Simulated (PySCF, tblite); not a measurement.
# C₃H₁₁ClGe₂O₂: geometry, infrared bands and NMR shifts

Aim: predict the infrared bands and NMR shifts of C₃H₁₁ClGe₂O₂ (`C[O][GeH2][Ge@]([CH3])([Cl])[O]C`).

The runs use tblite 0.8.0 and PySCF 2.14.0, with density-fitted response routines of our own; the level of theory stands in each step. All values are computed, except where a source is named. Atoms count from 0, in the outputs and in this text.

**1. The starting structure**

19 atoms, charge 0, multiplicity 1; geometry from: force field or distance geometry start.

Bonds of the start (Å): C0–O1 1.41, O1–Ge2 1.80, Ge2–Ge3 2.41, Ge3–C4 1.92, Ge3–Cl5 2.17, Ge3–O6 1.80, O6–C7 1.41, C0–H8 1.11, C0–H9 1.11, C0–H10 1.12, Ge2–H11 1.55, Ge2–H12 1.55, C4–H13 1.11, C4–H14 1.11, C4–H15 1.11, C7–H16 1.11, C7–H17 1.11, C7–H18 1.11.

**2. Geometry optimisation with GFN2-xTB**

Job settings and geometry (Å):

```
{"job": {"kind": "relax", "xc": "GFN2-xTB", "basis": "xTB"}, "charge": 0, "multiplicity": 1}
C      2.948100     0.173600     0.351300
O      2.406900    -0.537300    -0.741800
Ge     0.836400    -1.231500    -0.216200
Ge    -0.819900     0.517600    -0.112300
C     -0.572900     1.680500    -1.626300
Cl    -0.543200     1.667400     1.704200
O     -2.482100    -0.180100    -0.167800
C     -2.649600    -1.006500     0.960800
H      3.930500     0.585500     0.056300
H      3.100900    -0.485000     1.236800
H      2.283700     1.034000     0.618400
H      0.949400    -1.922000     1.164600
H      0.364400    -2.274600    -1.255100
H     -1.313900     2.501200    -1.598400
H     -0.709000     1.109500    -2.566900
H      0.448700     2.111300    -1.595000
H     -3.678200    -1.434100     0.927200
H     -1.942900    -1.868500     0.943800
H     -2.567100    -0.431700     1.908900
```

Launch:

```console
OMP_NUM_THREADS=1 python probes_run.py task.json out
```

One launch serves the whole session: the jobs run in the order shown.

Standard output:

```text
step      E/eV     max force
  0    -779.31859    1.424
  1    -779.42901    0.719
  2    -779.49810    0.536
  3    -779.53475    0.534
  4    -779.59134    0.524
  5    -779.62549    0.484
  6    -779.65670    0.395
  7    -779.68611    0.441
  8    -779.71504    0.307
  9    -779.73311    0.240
 10    -779.74152    0.174
 11    -779.74616    0.191
 12    -779.75191    0.196
 13    -779.76013    0.270
 14    -779.76998    0.278
 15    -779.77808    0.215
 16    -779.78373    0.166
 17    -779.78833    0.146
 18    -779.79293    0.214
 19    -779.79834    0.229
 20    -779.80418    0.197
 21    -779.81058    0.193
 22    -779.81825    0.215
 23    -779.82727    0.246
 24    -779.83619    0.256
 25    -779.84304    0.181
 26    -779.84737    0.127
 27    -779.85015    0.109
 28    -779.85235    0.103
 29    -779.85417    0.108
 30    -779.85565    0.108
 31    -779.85719    0.109
 32    -779.85921    0.131
 33    -779.86169    0.122
 34    -779.86402    0.092
 35    -779.86566    0.069
 36    -779.86668    0.068
 37    -779.86727    0.059
 38    -779.86764    0.039
 39    -779.86797    0.045
 40    -779.86835    0.055
 41    -779.86885    0.074
 42    -779.86933    0.070
 43    -779.86974    0.047
 44    -779.87008    0.044
 45    -779.87041    0.045
 46    -779.87073    0.057
 47    -779.87103    0.049
 48    -779.87131    0.048
 49    -779.87157    0.040
 50    -779.87180    0.051
 51    -779.87202    0.050
 52    -779.87222    0.037
 53    -779.87240    0.035
 54    -779.87256    0.029
 55    -779.87268    0.029
 56    -779.87280    0.028
 57    -779.87294    0.033
 58    -779.87314    0.039
 59    -779.87336    0.042
 60    -779.87356    0.033
 61    -779.87370    0.034
 62    -779.87381    0.034
 63    -779.87390    0.028
 64    -779.87401    0.028
 65    -779.87414    0.030
 66    -779.87429    0.033
 67    -779.87445    0.031
 68    -779.87463    0.040
 69    -779.87482    0.040
 70    -779.87499    0.034
 71    -779.87510    0.020
 72    -779.87515    0.014
 73    -779.87517    0.015
 74    -779.87521    0.015
 75    -779.87525    0.018
 76    -779.87530    0.020
 77    -779.87535    0.014
 78    -779.87539    0.014
 79    -779.87544    0.015
 80    -779.87549    0.017
 81    -779.87554    0.017
 82    -779.87557    0.013
 83    -779.87559    0.012
 84    -779.87562    0.015
 85    -779.87566    0.020
 86    -779.87570    0.024
 87    -779.87574    0.020
 88    -779.87577    0.015
 89    -779.87580    0.014
 90    -779.87582    0.013
 91    -779.87585    0.014
 92    -779.87587    0.012
 93    -779.87590    0.010
 94    -779.87592    0.010
 95    -779.87594    0.014
 96    -779.87597    0.013
 97    -779.87599    0.010
```

Along the way: (not every step is listed)

| step | energy from step 0 (eV) | largest force (eV/Å) |
| --- | --- | --- |
| 0 | 0.0000 | 1.4235 |
| 1 | -0.1104 | 0.7191 |
| 2 | -0.1795 | 0.5355 |
| 3 | -0.2162 | 0.5338 |
| 4 | -0.2727 | 0.5238 |
| 5 | -0.3069 | 0.4836 |
| 6 | -0.3381 | 0.3954 |
| 7 | -0.3675 | 0.4411 |
| 8 | -0.3965 | 0.3074 |
| 16 | -0.4651 | 0.1661 |
| 24 | -0.5176 | 0.2555 |
| 32 | -0.5406 | 0.1312 |
| 40 | -0.5498 | 0.0552 |
| 48 | -0.5527 | 0.0484 |
| 56 | -0.5542 | 0.0285 |
| 64 | -0.5554 | 0.0281 |
| 72 | -0.5566 | 0.0144 |
| 80 | -0.5569 | 0.0175 |
| 88 | -0.5572 | 0.0151 |
| 92 | -0.5573 | 0.0117 |
| 93 | -0.5573 | 0.0105 |
| 94 | -0.5573 | 0.0102 |
| 95 | -0.5574 | 0.0137 |
| 96 | -0.5574 | 0.0130 |
| 97 | -0.5574 | 0.0100 |

Distances of close pairs at the start and the end, largest changes first:

| bond | before (Å) | after (Å) | change (Å) |
| --- | --- | --- | --- |
| Ge2–Ge3 | 2.411 | 2.489 | +0.078 |
| Ge3–C4 | 1.925 | 1.996 | +0.071 |
| O1–Ge2 | 1.796 | 1.757 | -0.039 |
| Ge2–H12 | 1.546 | 1.513 | -0.033 |
| C0–H10 | 1.119 | 1.094 | -0.026 |
| C4–H14 | 1.109 | 1.085 | -0.023 |
| C7–H16 | 1.114 | 1.091 | -0.023 |
| C4–H15 | 1.109 | 1.086 | -0.023 |

The end geometry stands in the next job.

**3. Vibrational analysis with GFN2-xTB**

Job settings and geometry (Å):

```
{"job": {"kind": "ir", "xc": "GFN2-xTB", "basis": "xTB"}, "charge": 0, "multiplicity": 1}
C      3.208158     0.177964     0.381636
O      2.548781    -0.827992    -0.362352
Ge     0.903905    -1.385005    -0.094929
Ge    -0.675899     0.538534    -0.102044
C     -0.803751     1.777371    -1.661301
Cl    -0.364216     1.711234     1.672725
O     -2.361717    -0.036942     0.000189
C     -2.854506    -0.995578     0.908384
H      4.112805     0.442811    -0.167122
H      3.486265    -0.187487     1.372394
H      2.586359     1.070270     0.498621
H      0.876062    -2.191495     1.214805
H      0.830181    -2.358414    -1.250296
H     -1.628384     2.463852    -1.495945
H     -0.989921     1.212955    -2.569418
H      0.116518     2.343163    -1.774836
H     -3.887164    -1.204771     0.625210
H     -2.278174    -1.925457     0.864043
H     -2.835104    -0.615761     1.932774
```

Standard output:

```text
mode    cm-1     km/mol
  1      13.4      0.55
  2      27.9      1.15
  3      49.5      0.40
  4      57.2      3.18
  5      69.4      2.72
  6      82.2      2.21
  7      84.5      1.97
  8      95.1      0.25
  9     112.6      0.82
 10     131.5     11.53
 11     144.8      6.15
 12     170.5     13.74
 13     214.0     26.20
 14     225.5      4.16
 15     271.9     12.30
 16     338.8     77.97
 17     356.6     13.09
 18     452.2    140.97
 19     489.7    115.05
 20     539.4     39.78
 21     615.8     33.90
 22     654.6    393.41
 23     743.4    250.06
 24     757.9     56.21
 25     778.8    218.81
 26    1049.8    174.35
 27    1052.2     61.19
 28    1127.1      3.71
 29    1131.8      2.61
 30    1137.1      6.97
 31    1137.9      6.13
 32    1284.4      4.27
 33    1411.4      1.36
 34    1414.0      0.14
 35    1435.4      1.43
 36    1436.1      4.34
 37    1475.6      3.46
 38    1478.4      2.80
 39    1481.9      5.55
 40    1482.9      2.75
 41    1696.9    466.17
 42    1902.7    551.44
 43    2909.9     42.15
 44    2927.8     35.72
 45    2944.3     30.88
 46    2954.3     25.90
 47    2978.1     33.31
 48    2984.7     29.12
 49    3019.8      7.05
 50    3028.9     10.24
 51    3032.5     15.41
```

The strongest bands and the atoms that carry them (share of the mass-weighted mode):

| cm⁻¹ | km/mol | atoms |
| --- | --- | --- |
| 452 | 141.0 | O6 66 %, Ge3 19 % |
| 490 | 115.0 | O1 60 %, Ge2 20 %, C0 10 % |
| 655 | 393.4 | H12 50 %, H11 40 % |
| 743 | 250.1 | H13 37 %, H12 16 %, H14 15 %, H11 12 % |
| 779 | 218.8 | H12 37 %, H11 34 %, H13 13 % |
| 1050 | 174.3 | O1 38 %, C0 34 %, O6 12 %, C7 11 % |
| 1697 | 466.2 | H11 93 % |
| 1903 | 551.4 | H12 93 % |

**4. Shielding tensors: PBE0/pcSseg-1**

Settings changed since step 3:

```diff
@@ -1,2 +1,2 @@
-{"job": {"kind": "ir", "xc": "GFN2-xTB", "basis": "xTB"}, "charge": 0, "multiplicity": 1}
+{"job": {"kind": "nmr", "xc": "PBE0", "basis": "pcSseg-1"}, "charge": 0, "multiplicity": 1}
 C      3.208158     0.177964     0.381636
```

Level: GIAO PBE0/pcSseg-1 NMR shielding, non-relativistic, gas phase.

Standard output:

```text
coarse grid: 74240 points
cycle   1  E = -4883.9118737829  dE = -6.698e-01  |g| = 1.580e+00  |ddm| = 4.002e+00
cycle   2  E = -4883.2483588601  dE =  6.635e-01  |g| = 2.408e+00  |ddm| = 2.708e+00
cycle   3  E = -4884.1683111861  dE = -9.200e-01  |g| = 4.032e-01  |ddm| = 2.145e+00
cycle   4  E = -4884.1964019368  dE = -2.809e-02  |g| = 1.164e-01  |ddm| = 3.382e-01
cycle   5  E = -4884.1980957521  dE = -1.694e-03  |g| = 2.556e-02  |ddm| = 1.068e-01
cycle   6  E = -4884.1982462077  dE = -1.505e-04  |g| = 7.975e-03  |ddm| = 3.482e-02
cycle   7  E = -4884.1982569993  dE = -1.079e-05  |g| = 3.341e-03  |ddm| = 8.463e-03
cycle   8  E = -4884.1982591013  dE = -2.102e-06  |g| = 5.744e-04  |ddm| = 2.999e-03
final grid: 152960 points
cycle   9  E = -4884.1982247705  dE = -1.987e-08  |g| = 8.706e-04  |ddm| = 1.943e-03
cycle  10  E = -4884.1982245283  dE =  2.422e-07  |g| = 1.479e-03  |ddm| = 1.598e-03
cycle  11  E = -4884.1982248990  dE = -3.707e-07  |g| = 1.156e-04  |ddm| = 1.037e-03
cycle  12  E = -4884.1982249015  dE = -2.514e-09  |g| = 1.631e-05  |ddm| = 1.071e-04
cycle  13  E = -4884.1982249016  dE = -3.365e-11  |g| = 4.666e-06  |ddm| = 1.337e-05
converged SCF energy = -4884.1982249016

GIAO shielding tensors (ppm)
atom      isotropic    diamagn.    paramagn.     s11        s22        s33       span
  0 C      127.177     244.626    -117.449     97.388    101.489    182.654     85.266
  1 O      347.579     400.250     -52.671    284.057    359.280    399.400    115.344
  2 Ge    1385.129    2756.735   -1371.606   1246.385   1300.867   1608.136    361.751
  3 Ge    1222.262    2758.703   -1536.440   1174.145   1241.957   1250.685     76.539
  4 C      173.399     252.810     -79.411    159.643    165.542    195.013     35.371
  5 Cl     871.853    1150.957    -279.103    711.766    903.015   1000.779    289.013
  6 O      266.812     403.197    -136.385    165.698    306.376    328.363    162.664
  7 C      129.541     243.802    -114.261     99.314    105.890    183.419     84.104
  8 H       27.655      27.978      -0.323     23.290     24.964     34.713     11.423
  9 H       27.958      28.956      -0.998     24.425     24.853     34.597     10.172
 10 H       28.024      31.750      -3.726     22.207     29.210     32.655     10.448
 11 H       25.759      29.337      -3.578     19.160     22.146     35.970     16.810
 12 H       26.269      29.439      -3.170     19.302     22.061     37.445     18.143
 13 H       30.441      28.994       1.446     25.743     27.886     37.693     11.951
 14 H       30.766      30.733       0.033     25.972     27.607     38.718     12.746
 15 H       30.780      30.857      -0.077     26.020     28.493     37.826     11.806
 16 H       27.667      27.691      -0.024     23.013     24.871     35.116     12.104
 17 H       28.291      30.631      -2.340     22.950     27.044     34.880     11.930
 18 H       27.661      29.411      -1.749     23.028     25.515     34.440     11.412
```

Wall time 68 s (1 thread of Arm Neoverse V2, shared host); peak memory 1.1 GiB.

Shifts follow as δ = σ(reference) − σ, with reference shieldings (ppm) from runs at the same level and on the same kind of geometry: 1H TMS 31.72, 13C TMS 186.9, 17O H2O 336.1, 73Ge GeMe4 1331, 35Cl HCl 950. The references are single molecules in the gas phase, so shifts against H2O, NH3, PH3, H3PO4 or CFCl3 are not on the usual liquid scales and can be off by tens of ppm. Atoms listed in one row are averaged.

| atoms | environment | σ (ppm) | δ (ppm) |
| --- | --- | --- | --- |
| C0 | methyl carbon bonded to O | 127.2 | 59.7 |
| C7 | methyl carbon bonded to O | 129.5 | 57.4 |
| C4 | methyl carbon bonded to Ge | 173.4 | 13.5 |
| H11 | hydrogen on a germanium bonded to Ge, O | 25.76 | 5.96 |
| H12 | hydrogen on a germanium bonded to Ge, O | 26.27 | 5.45 |
| H16, H17, H18 | hydrogen on a methyl carbon bonded to O | 27.87 | 3.84 |
| H8, H9, H10 | hydrogen on a methyl carbon bonded to O | 27.88 | 3.84 |
| H13, H14, H15 | hydrogen on a methyl carbon bonded to Ge | 30.66 | 1.05 |
| O6 | oxygen bonded to C, Ge | 266.8 | 69.3 |
| O1 | oxygen bonded to C, Ge | 347.6 | -11.5 |
| Ge3 | germanium bonded to C, Cl, Ge, O | 1222 | 109 |
| Ge2 | germanium bonded to Ge, O, 2 H | 1385 | -54 |
| Cl5 | chlorine bonded to Ge | 872 | 78 |

Charges from the same density, by scheme (e):

| atoms | Mulliken | IAO | Hirshfeld | ESP fit |
| --- | --- | --- | --- | --- |
| C0 | -0.01 | -0.20 | -0.05 | -0.08 |
| O1 | -0.72 | -0.61 | -0.25 | -0.38 |
| Ge2 | 0.49 | 0.59 | 0.33 | 0.30 |
| Ge3 | 0.74 | 0.87 | 0.39 | 0.60 |
| C4 | -0.51 | -0.67 | -0.19 | -0.69 |
| Cl5 | -0.35 | -0.33 | -0.17 | -0.25 |
| O6 | -0.71 | -0.60 | -0.25 | -0.37 |
| C7 | -0.01 | -0.20 | -0.05 | -0.21 |

Mayer bond orders: C0–O1 0.91, O1–Ge2 0.85, Ge2–Ge3 0.84, Ge3–C4 1.03, Ge3–Cl5 0.90, Ge3–O6 0.84, O6–C7 0.92.

**5. Outcome**

```
                                                              quantity                             value
                             strongest single infrared mode (GFN2-xTB)             1903 cm⁻¹, 551 km/mol
                                          zero-point energy (GFN2-xTB)                     82.0 kcal/mol
                                13C shifts against TMS (PBE0/pcSseg-1)              59.7, 57.4, 13.5 ppm
1H shifts against TMS (PBE0/pcSseg-1, means over atoms taken as alike)  5.96, 5.45, 3.84, 3.84, 1.05 ppm
                                17O shifts against H2O (PBE0/pcSseg-1)                   69.3, -11.5 ppm
                             73Ge shifts against GeMe4 (PBE0/pcSseg-1)                      109, -54 ppm
                               35Cl shifts against HCl (PBE0/pcSseg-1)                            78 ppm
```

**Reading.** The optimisation took 97 steps and gained 0.557 eV; among the close pairs (by a distance rule), Ge2–Ge3 changed most, from 2.411 to 2.489 Å. No mode is imaginary among the 51: a minimum at this level. The strongest single mode, at 1903 cm⁻¹, moves mainly H12. GFN2-xTB is a fitted tight-binding method: band positions and strengths are rough. Its intensities can rank the bands wrongly. At PBE0/pcSseg-1: The largest span, 362 ppm, is at Ge2, where the paramagnetic term is -1372 ppm. Spin-orbit coupling is left out, which matters for shieldings and couplings at and beside the heavy atoms.
